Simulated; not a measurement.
# Fe5Co: a trial structure relaxed, part 2 of 3

Where does this trial cell of Fe5Co go when cell and atoms are let free?

DFT PBE, scalar-relativistic, plane waves, PAW. The steps go on from the part before.

## (3) Rough relaxation on the coarse mesh

File input.yaml:

```yaml
crystal:
  lattice:
    - [2.5102928, 0.0, 0.0]
    - [0.0, 2.5102928, 0.0]
    - [0.0, 0.0, 10.65027036]
  atoms:
    - { symbol: Fe, position: [0.0, 0.0, 0.83333333], spin: 4.0 }
    - { symbol: Fe, position: [0.5, 0.5, 0.0], spin: 4.0 }
    - { symbol: Fe, position: [0.0, 0.0, 0.16666667], spin: 4.0 }
    - { symbol: Fe, position: [0.5, 0.5, 0.33333333], spin: 4.0 }
    - { symbol: Fe, position: [0.5, 0.5, 0.66666667], spin: 4.0 }
    - { symbol: Co, position: [0.0, 0.0, 0.5], spin: 3.0 }
basis:
  ecutwfc: 420
kpoints:
  mp_grid: { grid: [6, 6, 2] }
hamiltonian:
  xc: pbe
scf:
  occupations: { method: gaussian, width: 0.1 }
  lower_state_search: "off"
output:
  forces: true
  stress: true
  eigenvalues: true
  populations: true
magnetization:
  spin_polarized: true
relax:
  adjacent_minimum: "off"
  f_tol: 0.04
  max_steps: 70
  cell: { stress_tol: 0.4 }
```

Run with:

```
> dft run input.yaml --threads 1 --pin off --max-ram 2560MiB --backend cpu --events-out ev --progress --plain --runs-dir out
```

The program printed:

```text
Warning: RAYON_NUM_THREADS=1 ignored (pool sized by the plan → 1); use --threads N
Engine: dft, x86_64-unknown-linux-gnu
Pseudopotentials: kind: paw
Pseudopotential: Fe, paw, valence charge 16, recommended cutoff 420 eV (normal), Fe.paw
Pseudopotential: Co, paw, valence charge 17, recommended cutoff 420 eV (normal), Co.paw
Functional definition: PBE
  parameter kappa = 0.804
  parameter beta = 0.06672455060314922
  exchange = pbe_x(kappa = kappa, mu = beta*pi^2/3)
  correlation = pbe_c(beta = beta)
Crystal: 6 atoms, lattice volume = 67.113 Å³
Basis set: ecut = 420 eV, 1323 PW (Γ), exchange–correlation on 36×36×144 points (8 copies of the dense FFT grid, shifted against one another)
Bands: 72, of which v1, the nominal top of the filled ones, is band 49 counted from 1 (48 counted from 0)
Symmetry: 16 space group operations
Space group: P4/mmm (ITA 123), of the structure as read, at distance tolerance 4.1e-5 Å
Magnetic group: BNS 123.339 (UNI 999), of the structure as read, at distance tolerance 4.1e-5 Å
k-points: 20 of 72
Non-local potential: Fe, projectors of the file, l = 0: 3, l = 1: 2, l = 2: 3, l = 3: 1
Non-local potential: Co, projectors of the file, l = 0: 3, l = 1: 2, l = 2: 3, l = 3: 1
PAW form: soft (Blöchl's): semilocal exchange-correlation on the pseudo side does not see the compensation charge
PAW one-centre angular grid: Fe, 590 points (default); XC on 64 Gauss nodes
PAW one-centre angular grid: Co, 590 points (default); XC on 64 Gauss nodes
Initial density: superposition of atomic densities (chi_scale 0.1, normalization cell)
Starting moments: Σ|m| = 23 μB on 6 of 6 sites
Initial wavefunctions: pseudopotential atomic-orbital guess
Functional: x = pbe(κ = 0.804, μ = 0.2195149727645171), c = pbe(β = 0.06672455060314922)
iter 1 solved again at ethr=1.72e-3 eV; its pass at ethr=3.10e-3 eV (dr2=1.67e0 eV) is discarded
SCF iter   1: F=—  HF=-27526.217802 eV  |F-HF|=—  |Δ(HF+E_count)|=         —  Δρ=1.26e-1 (↑1.26e-1 ↓8.37e-2)  dr2=1.68e0  dr2_m=6.46e0  M=15.602 μB ∫|m|=15.947 μB  β_m=0.30  ethr=1.72e-3  ⟨swp⟩=1.6  Hψ=12902  notcnv=0  defer=2
Mixer restart at iter 1: flushing history
preconditioner: auto → Kerker (q_TF=auto, 2.901 Å⁻¹)  [metal: Δε(μ)=0.008 eV  Ē_g=10.628 eV  σ=0.100 eV  W_gap=0.04  n_scr=28 (ndim 8)  ℏωp=31.7 eV  f_vac=0.000  D(μ)=5.09/eV (n_scr^D=60)]
spin=Collinear: Kerker preconditioning applied to the charge; magnetization (m = ρ↑ − ρ↓) channel mixes plain (no charge-response kernel on spin).
spin-set hold released at iteration 1 (the charge has settled, or the pull on large starting moments outlasts its swing): the magnetisation degrees of freedom join the quasi-Newton model from the next iteration; the mixer history was flushed
SCF iter   2: F=—  HF=-27526.847156 eV  |F-HF|=—  |Δ(HF+E_count)|=   6.29e-1  Δρ=8.64e-2 (↑8.64e-2 ↓6.52e-2)  dr2=6.16e-1  dr2_m=3.41e0  M=15.272 μB ∫|m|=15.704 μB  β_m=0.62  ethr=1.72e-3  ⟨swp⟩=2.1  Hψ=3795  notcnv=0
SCF iter   3: F=—  HF=-27530.007389 eV  |F-HF|=—  |Δ(HF+E_count)|=    3.16e0  Δρ=2.00e-1 (↑8.33e-2 ↓2.00e-1)  dr2=4.29e1  dr2_m=3.97e0  M=13.733 μB ∫|m|=14.290 μB  β_m=0.31  ethr=6.35e-4  ⟨swp⟩=3.3  Hψ=6594  notcnv=0  defer=175  recentre
SCF iter   4: F=—  HF=-27527.679461 eV  |F-HF|=—  |Δ(HF+E_count)|=    2.33e0  Δρ=2.69e-2 (↑2.69e-2 ↓2.32e-2)  dr2=3.21e-1  dr2_m=3.09e-1  M=14.541 μB ∫|m|=15.098 μB  β_m=0.37  ethr=6.35e-4  ⟨swp⟩=3.0  Hψ=6181  notcnv=0  defer=397
SCF iter   5: F=—  HF=-27527.767830 eV  |F-HF|=—  |Δ(HF+E_count)|=   8.84e-2  Δρ=1.01e-2 (↑4.71e-3 ↓1.01e-2)  dr2=7.70e-2  dr2_m=2.20e-2  M=13.933 μB ∫|m|=14.558 μB  β_m=0.49  ethr=3.30e-4  ⟨swp⟩=2.0  Hψ=3704  notcnv=0  defer=408
SCF iter   6: F=—  HF=-27527.774689 eV  |F-HF|=—  |Δ(HF+E_count)|=   6.86e-3  Δρ=9.75e-3 (↑4.03e-3 ↓9.75e-3)  dr2=1.12e-1  dr2_m=1.19e-2  M=13.862 μB ∫|m|=14.478 μB  β_m=0.57  ethr=7.94e-5  ⟨swp⟩=2.0  Hψ=3089  notcnv=0  defer=408
SCF iter   7: F=—  HF=-27527.773244 eV  |F-HF|=—  |Δ(HF+E_count)|=   1.44e-3  Δρ=3.56e-3 (↑2.60e-3 ↓3.56e-3)  dr2=1.55e-2  dr2_m=2.76e-3  M=13.665 μB ∫|m|=14.259 μB  β_m=0.64  ethr=7.94e-5  ⟨swp⟩=2.0  Hψ=3157  notcnv=0  defer=408
SCF iter   8: F=—  HF=-27527.777782 eV  |F-HF|=—  |Δ(HF+E_count)|=   4.54e-3  Δρ=9.12e-3 (↑3.06e-3 ↓9.12e-3)  dr2=2.20e-1  dr2_m=7.06e-3  M=13.651 μB ∫|m|=14.226 μB  β_m=0.51  ethr=1.60e-5  ⟨swp⟩=2.0  Hψ=3689  notcnv=0  defer=408  recentre
SCF iter   9: F=—  HF=-27527.774379 eV  |F-HF|=—  |Δ(HF+E_count)|=   3.40e-3  Δρ=4.67e-3 (↑1.32e-3 ↓4.67e-3)  dr2=4.51e-2  dr2_m=2.99e-3  M=13.662 μB ∫|m|=14.240 μB  β_m=0.63  ethr=1.60e-5  ⟨swp⟩=1.1  Hψ=2580  notcnv=0  defer=408
SCF iter  10: F=—  HF=-27527.774585 eV  |F-HF|=—  |Δ(HF+E_count)|=   2.06e-4  Δρ=1.59e-3 (↑8.25e-4 ↓1.59e-3)  dr2=3.50e-3  dr2_m=3.16e-4  M=13.645 μB ∫|m|=14.209 μB  β_m=0.70  ethr=1.60e-5  ⟨swp⟩=1.1  Hψ=2545  notcnv=0  defer=408
SCF iter  11: F=—  HF=-27527.774621 eV  |F-HF|=—  |Δ(HF+E_count)|=   3.55e-5  Δρ=1.13e-3 (↑4.93e-4 ↓1.13e-3)  dr2=1.33e-3  dr2_m=1.60e-4  M=13.633 μB ∫|m|=14.192 μB  β_m=0.85  ethr=3.61e-6  ⟨swp⟩=1.0  Hψ=2650  notcnv=0  defer=408
SCF iter  12: F=—  HF=-27527.774852 eV  |F-HF|=—  |Δ(HF+E_count)|=   2.32e-4  Δρ=2.35e-3 (↑7.40e-4 ↓2.35e-3)  dr2=7.72e-3  dr2_m=4.47e-4  M=13.614 μB ∫|m|=14.168 μB  β_m=0.56  ethr=1.37e-6  ⟨swp⟩=2.0  Hψ=3229  notcnv=0  defer=408  recentre
SCF iter  13: F=—  HF=-27527.774630 eV  |F-HF|=—  |Δ(HF+E_count)|=   2.23e-4  Δρ=1.52e-4 (↑5.78e-5 ↓1.52e-4)  dr2=5.17e-5  dr2_m=3.82e-6  M=13.613 μB ∫|m|=14.169 μB  β_m=0.78  ethr=1.37e-6  ⟨swp⟩=1.3  Hψ=2696  notcnv=0  defer=408
SCF iter  14: F=—  HF=-27527.774628 eV  |F-HF|=—  |Δ(HF+E_count)|=   1.74e-6  Δρ=1.52e-4 (↑6.55e-5 ↓1.52e-4)  dr2=5.74e-5  dr2_m=1.74e-6  M=13.611 μB ∫|m|=14.167 μB  β_m=0.78  ethr=5.33e-8  ⟨swp⟩=1.1  Hψ=2528  notcnv=0  defer=408
SCF iter  15: F=—  HF=-27527.774628 eV  |F-HF|=—  |Δ(HF+E_count)|=   2.41e-8  Δρ=1.15e-4 (↑8.31e-5 ↓1.15e-4)  dr2=3.15e-5  dr2_m=4.36e-7  M=13.611 μB ∫|m|=14.167 μB  β_m=0.58  ethr=5.33e-8  ⟨swp⟩=1.5  Hψ=2640  notcnv=0  defer=408
SCF iter  16: F=—  HF=-27527.774627 eV  |F-HF|=—  |Δ(HF+E_count)|=   1.25e-6  Δρ=3.80e-5 (↑3.07e-5 ↓3.80e-5)  dr2=3.23e-6  dr2_m=6.16e-8  M=13.611 μB ∫|m|=14.167 μB  β_m=0.79  ethr=3.24e-8  ⟨swp⟩=1.0  Hψ=2472  notcnv=0  defer=408
SCF iter  17: F=—  HF=-27527.774627 eV  |F-HF|=—  |Δ(HF+E_count)|=   1.31e-7  Δρ=1.47e-5 (↑1.19e-5 ↓1.47e-5)  dr2=9.38e-7  dr2_m=9.62e-9  M=13.611 μB ∫|m|=14.167 μB  β_m=0.77  ethr=3.33e-9  ⟨swp⟩=1.0  Hψ=2473  notcnv=0  defer=408
SCF iter  18: F=—  HF=-27527.774627 eV  |F-HF|=—  |Δ(HF+E_count)|=   1.11e-8  Δρ=8.51e-6 (↑4.24e-6 ↓8.51e-6)  dr2=1.23e-7  dr2_m=4.43e-9  M=13.611 μB ∫|m|=14.167 μB  β_m=0.55  ethr=9.67e-10  ⟨swp⟩=1.0  Hψ=2472  notcnv=0  defer=408
SCF iter  19: F=-27527.774626 eV  HF=-27527.774627 eV  |F-HF|=8.36e-8  |Δ(HF+E_count)|=   4.27e-9  Δρ=5.27e-6 (↑2.41e-6 ↓5.27e-6)  dr2=8.66e-8  dr2_m=1.66e-9  M=13.611 μB ∫|m|=14.167 μB  ethr=1.03e-10  ⟨swp⟩=8.9  Hψ=11599  notcnv=0
SCF 1 converged in 19 iterations: F = -27527.774626 eV  dr2 = 8.66e-8
relax step   1: F+E_penalty+E_count = -27527.77462645 eV  Δ(F+E_penalty+E_count) = +0.000e0 eV  max|allowed force component| = 6.914e-1 eV/Å  Δτ_max = 0.0000 Å  P = +8.385 GPa  Ω = 67.113 Å³  (19 SCF iters, dr2 threshold 1.00e-7 eV, accepted)
[... from here on, the SCF cycles and remarks between the steps are left out ...]
relax step   2: F+E_penalty+E_count = -27527.88305766 eV  Δ(F+E_penalty+E_count) = -1.084e-1 eV  max|allowed force component| = 4.187e-1 eV/Å  Δτ_max = 0.0369 Å  P = +4.915 GPa  Ω = 68.726 Å³  energy of the carried Pulay correction = -1.183e-3 eV  (17 SCF iters, dr2 threshold 6.00e-7 eV, accepted)
relax step   3: F+E_penalty+E_count = -27527.94647894 eV  Δ(F+E_penalty+E_count) = -6.342e-2 eV  max|allowed force component| = 6.417e-2 eV/Å  Δτ_max = 0.0654 Å  P = -0.789 GPa  Ω = 71.345 Å³  energy of the carried Pulay correction = -3.045e-3 eV  (18 SCF iters, dr2 threshold 6.00e-7 eV, accepted)
relax step   4: F+E_penalty+E_count = -27527.94886004 eV  Δ(F+E_penalty+E_count) = -2.381e-3 eV  max|allowed force component| = 4.804e-3 eV/Å  Δτ_max = 0.0083 Å  P = -0.139 GPa  Ω = 71.051 Å³  energy of the carried Pulay correction = -2.839e-3 eV  (10 SCF iters, dr2 threshold 6.00e-7 eV, accepted)
relax step   5: F+E_penalty+E_count = -27527.95266626 eV  Δ(F+E_penalty+E_count) = -3.806e-3 eV  max|allowed force component| = 8.026e-2 eV/Å  Δτ_max = 0.0107 Å  P = +0.663 GPa  Ω = 70.738 Å³  energy of the carried Pulay correction = -2.619e-3 eV  (10 SCF iters, dr2 threshold 6.00e-7 eV, accepted)
relax step   6: F+E_penalty+E_count = -27527.96780103 eV  Δ(F+E_penalty+E_count) = -1.513e-2 eV  max|allowed force component| = 6.981e-1 eV/Å  Δτ_max = 0.0416 Å  P = +4.613 GPa  Ω = 69.401 Å³  energy of the carried Pulay correction = -1.669e-3 eV  (18 SCF iters, dr2 threshold 6.00e-7 eV, accepted)
relax step   7: F+E_penalty+E_count = -27528.11059901 eV  Δ(F+E_penalty+E_count) = -1.428e-1 eV  max|allowed force component| = 1.129e0 eV/Å  Δτ_max = 0.0035 Å  P = +6.245 GPa  Ω = 68.176 Å³  energy of the carried Pulay correction = -7.827e-4 eV  (15 SCF iters, dr2 threshold 6.00e-7 eV, accepted)
relax step   8: F+E_penalty+E_count = -27528.26449222 eV  Δ(F+E_penalty+E_count) = -1.539e-1 eV  max|allowed force component| = 1.330e0 eV/Å  Δτ_max = 0.0125 Å  P = +8.546 GPa  Ω = 66.877 Å³  energy of the carried Pulay correction = +1.756e-4 eV  (15 SCF iters, dr2 threshold 6.00e-7 eV, accepted)
relax step   9: F+E_penalty+E_count = -27528.55691689 eV  Δ(F+E_penalty+E_count) = -2.924e-1 eV  max|allowed force component| = 1.911e-1 eV/Å  Δτ_max = 0.1547 Å  P = +1.018 GPa  Ω = 67.249 Å³  energy of the carried Pulay correction = -1.004e-4 eV  (17 SCF iters, dr2 threshold 6.00e-7 eV, accepted)
relax step  10: F+E_penalty+E_count = -27528.44412412 eV  Δ(F+E_penalty+E_count) = +1.128e-1 eV  max|allowed force component| = 5.364e-1 eV/Å  Δτ_max = 0.0643 Å  P = +0.891 GPa  Ω = 67.959 Å³  energy of the carried Pulay correction = -6.235e-4 eV  (17 SCF iters, dr2 threshold 6.00e-7 eV, rejected (line search))
relax step  11: F+E_penalty+E_count = -27528.54367404 eV  Δ(F+E_penalty+E_count) = +1.324e-2 eV  max|allowed force component| = 2.107e-1 eV/Å  Δτ_max = 0.0296 Å  P = -2.046 GPa  Ω = 68.885 Å³  energy of the carried Pulay correction = -1.297e-3 eV  (20 SCF iters, rejected (line search))
relax step  12: F+E_penalty+E_count = -27528.56333935 eV  Δ(F+E_penalty+E_count) = -6.422e-3 eV  max|allowed force component| = 7.305e-2 eV/Å  Δτ_max = 0.0090 Å  P = -0.085 GPa  Ω = 67.772 Å³  energy of the carried Pulay correction = -4.861e-4 eV  (20 SCF iters, accepted)
relax step  13: F+E_penalty+E_count = -27528.56411756 eV  Δ(F+E_penalty+E_count) = -7.782e-4 eV  max|allowed force component| = 1.779e-2 eV/Å  Δτ_max = 0.0055 Å  P = +0.087 GPa  Ω = 67.674 Å³  energy of the carried Pulay correction = -4.142e-4 eV  (11 SCF iters, dr2 threshold 4.55e-7 eV, accepted)
relax step  14: F+E_penalty+E_count = -27528.65363845 eV  Δ(F+E_penalty+E_count) = -8.952e-2 eV  max|allowed force component| = 1.994e-2 eV/Å  Δτ_max = 0.0000 Å  P = +2.708 GPa  Ω = 67.674 Å³  stress off target by 4.01e0 GPa  SCF on the basis re-selected at this cell (its energy is not comparable with the rows above)  (15 SCF iters)
relax step  15: F+E_penalty+E_count = -27528.67802930 eV  Δ(F+E_penalty+E_count) = -2.439e-2 eV  max|allowed force component| = 3.267e-2 eV/Å  Δτ_max = 0.0043 Å  P = +0.138 GPa  Ω = 68.567 Å³  energy of the carried Pulay correction = -7.640e-4 eV  (13 SCF iters, dr2 threshold 6.00e-7 eV, accepted)
relax step  16: F+E_penalty+E_count = -27528.67879310 eV  Δ(F+E_penalty+E_count) = -7.638e-4 eV  max|allowed force component| = 3.271e-2 eV/Å  Δτ_max = 0.0000 Å  P = +0.131 GPa  Ω = 68.567 Å³  stress off target by 3.51e-1 GPa  SCF on the basis re-selected at this cell (its energy is not comparable with the rows above)  (9 SCF iters)
basis re-selected at this cell: Δ(F+E_penalty+E_count) = -7.638e-4 eV, ΔP = -0.007 GPa vs the last step (what re-selecting the basis moved, of the pressure what is left beyond the Pulay correction that the steps carried, after the strain that the cell walked since its last selection, with what the two solves' SCF thresholds leave and, on support functions, any second-order correction that the steps lacked; it is no measure of the basis error at this ecutwfc). This SCF's stress stands 3.51e-1 GPa from its target on what of the cell is left free (relax.cell.stress_tol is 4.00e-1 GPa) and its largest allowed force component is 3.27e-2 eV/Å (relax.f_tol is 4.00e-2 eV/Å): within both
SCF converged after 9 iterations
Magnetization: 13.2788 μB (55.1394 up, 41.8606 down)
Absolute magnetization: 14.0983 μB (∫|ρ↑−ρ↓|, with the PAW one-centre terms)
Spin contamination: 0.2530 ħ² per cell (⟨S²⟩ above its minimum at these occupations)
Per-site moments (μB) at R_I (Å): [(2.2447691545661947, 1.0116537879124994), (2.197048542669546, 1.0116537879124994), (2.2447691545661947, 1.0116537879124996), (2.5708893175786054, 1.013994081260349), (2.5708893175786076, 1.0139940812603496), (1.7890900983512286, 1.013994081260349)]
Free energy (F): -27528.678793 eV
Harris-Foulkes:  -27528.678793 eV  (|F-HF|=2.36e-10)
Internal energy: -27528.652807 eV  (E = F + TS)
E sigma→0 (E₀):  -27528.665800 eV
Entropy (-TS):   -0.025986 eV (-4.331 meV/atom)
Fermi energy:    18.479335 eV
--- Per-component energies (eV) ---
  E_band       = -1325.580975
  E_kinetic    = 2204.101769
  E_local      = -13281.958982  (includes V_loc(G=0)·N_el)
  E_nonlocal   = 1549.762682
  E_hartree    = 5575.668086
  E_xc         = -747.665029
  E_vxc        = -963.126864  (∫ρ·V_xc dr)
  E_paw        = -8348.727485  (= ΣΔE_a)
  E_vpaw       = -1985.699503  (= ΣTr[D̂ρ^β])
  E_aug_tail   = 0.004520  (compensation charges beyond the density's cutoff)
  E_ewald      = -14479.838369
  E_smearing   = -0.025986  (= −TS)
  E_closure    = -0.000000  (closes the sum)
  Σ components = -27528.678793   (vs F -27528.678793, Δ=0.00e0)
--- Forces (eV/Å), atoms counted from 1 ---
  atom   1  Fe     0.00000000     0.00000000    -0.00879146
  atom   2  Fe     0.00000000     0.00000000     0.00000000
  atom   3  Fe    -0.00000000    -0.00000000     0.00879146
  atom   4  Fe    -0.00000000    -0.00000000     0.03270505
  atom   5  Fe     0.00000000     0.00000000    -0.03270505
  atom   6  Co     0.00000000     0.00000000     0.00000000
  max |Σ_I F_I| component: 7.49e-30 eV/Å
--- Stress (GPa, compression-positive) ---
        0.351110       0.000000      -0.000000
        0.000000       0.351110       0.000000
       -0.000000       0.000000      -0.308366
  P = ⅓ Tr σ = 0.1313 GPa (1.313 kbar)
--- Band table (eV; the first three rows and the last of 40) ---
  k-point 0 ↑: bands = ["-77.8468", "-69.9942", "-69.9921", "-69.6104", "-69.5453", "-69.5100", "-41.1091", "-41.0783", "-41.0783", "-36.0632", "-36.0329", "-36.0098", "-36.0098", "-36.0084", "-36.0084", "-35.7086", "-35.6740", "-35.6740", "-35.6066", "-35.5514", "-35.5514", "-35.4868", "-35.4650", "-35.4650", "9.7159", "11.7624", "11.8235", "13.3759", "13.4109", "13.9882", "13.9994", "14.2976", "14.3274", "15.7043", "15.7043", "15.8719", "15.9950", "15.9950", "16.0331", "16.1558", "16.1558", "16.1916", "16.5217", "16.5268", "16.9366", "16.9743", "16.9743", "17.1220", "17.1220", "17.1272", "17.5281", "17.5296", "17.5417", "17.7509", "18.3433", "18.3433", "18.3801", "20.7612", "20.9050", "27.6543", "28.1241", "28.1241", "31.6490", "31.6490", "31.7603", "31.7603", "33.5512", "33.7455", "34.5293", "34.6201", "36.2970", "36.5531"]
[... 3 lines left out ...]
--- Relaxed structure (14 steps of the walk, 12 accepted, 2 SCFs on fresh bases) ---
  F+E_penalty+E_count = -27528.67879310 eV   max|allowed force component| = 3.271e-2 eV/Å   (the final SCF, on the basis selected at the relaxed cell)
  cell:  # Å, volume = 68.5670 Å³
    - [2.8259366294245734, -9.480224101962379e-35, 9.108485016389329e-34]
    - [-4.665757352142269e-34, 2.8259366294245734, -2.8812445800081737e-34]
    - [2.9337776151128922e-33, -1.222408547336458e-33, 8.585984299868556]
  atoms:
    - { symbol: Fe, position: [2.3211596084793085e-33, 1.2537143908477669e-34, 0.8343941876823435] }
    - { symbol: Fe, position: [0.5, 0.5, 4.27561833692184e-19] }
    - { symbol: Fe, position: [2.5129637897657264e-33, 1.3975668787219338e-34, 0.1656058123176565] }
    - { symbol: Fe, position: [0.5, 0.5, 0.3332570524874666] }
    - { symbol: Fe, position: [0.5, 0.5, 0.6667429475125335] }
    - { symbol: Co, position: [2.4224536629425794e-33, -6.942880491148998e-35, 0.49999999999999994] }
--- Löwdin populations: 6 sites ---
  site symbol       q [e]    m [muB]
     0     Fe     15.8051     2.2730
     1     Fe     15.7890     2.2145
     2     Fe     15.8051     2.2730
     3     Fe     15.7641     2.6055
     4     Fe     15.7641     2.6055
     5     Co     16.7562     1.7585
  spilling = 0.013573 (of n_electrons = 97.000000)
```

Wall time 5.5 min (1 thread of Intel Xeon Platinum 8259CL at 2.50GHz (Skylake/Cascade Lake), shared host); peak memory 0.54 GiB.

Step by step:

| step | E - E(step 1) (eV/cell) | largest force component (eV/Å) | pressure (GPa) | volume (Å³) |
| --- | --- | --- | --- | --- |
| 1 | 0.0000 | 0.6914 | 8.39 | 67.11 |
| 2 | -0.1084 | 0.4187 | 4.92 | 68.73 |
| 3 | -0.1719 | 0.0642 | -0.79 | 71.35 |
| 4 | -0.1742 | 0.0048 | -0.14 | 71.05 |
| 5 | -0.1780 | 0.0803 | 0.66 | 70.74 |
| 6 | -0.1932 | 0.6981 | 4.61 | 69.40 |
| 7 | -0.3360 | 1.1294 | 6.24 | 68.18 |
| 8 | -0.4899 | 1.3298 | 8.55 | 66.88 |
| 9 | -0.7823 | 0.1911 | 1.02 | 67.25 |
| 10 | -0.6695 | 0.5364 | 0.89 | 67.96 |
| 11 | -0.7690 | 0.2107 | -2.05 | 68.88 |
| 12 | -0.7887 | 0.0731 | -0.09 | 67.77 |
| 13 | -0.7895 | 0.0178 | 0.09 | 67.67 |
| 14 | -0.8790 | 0.0199 | 2.71 | 67.67 |
| 15 | -0.9034 | 0.0327 | 0.14 | 68.57 |
| 16 | -0.9042 | 0.0327 | 0.13 | 68.57 |

Step 1 is the start. Steps 14, 16 each repeat the geometry before them on a plane-wave basis chosen anew, so the energy can jump there without any move. Steps 10, 11 were tried and not accepted.

|  | before | after | change |
| --- | --- | --- | --- |
| a (Å) | 2.510 | 2.826 | +12.6 % |
| b (Å) | 2.510 | 2.826 | +12.6 % |
| c (Å) | 10.650 | 8.586 | -19.4 % |
| volume (Å³/atom) | 11.19 | 11.43 | +2.2 % |
| shortest distance (Å) | 2.510 | 2.452 | -2.3 % |
| space group (0.01 Å) | P4/mmm | P4/mmm | same |

The run keeps the 16 symmetry operations of the start, so it could not have lowered the symmetry.

By site:

```
atom  moment in the atom's sphere (μB)  Löwdin electrons
 Fe1                              2.24             15.81
 Fe2                              2.20             15.79
 Fe3                              2.24             15.81
 Fe4                              2.57             15.76
 Fe5                              2.57             15.76
 Co6                              1.79             16.76
```

The Löwdin counts miss 1.32 of the 97 electrons, which the atomic orbitals do not span, so they are no charges.

(Continued in part 3 of 3.)
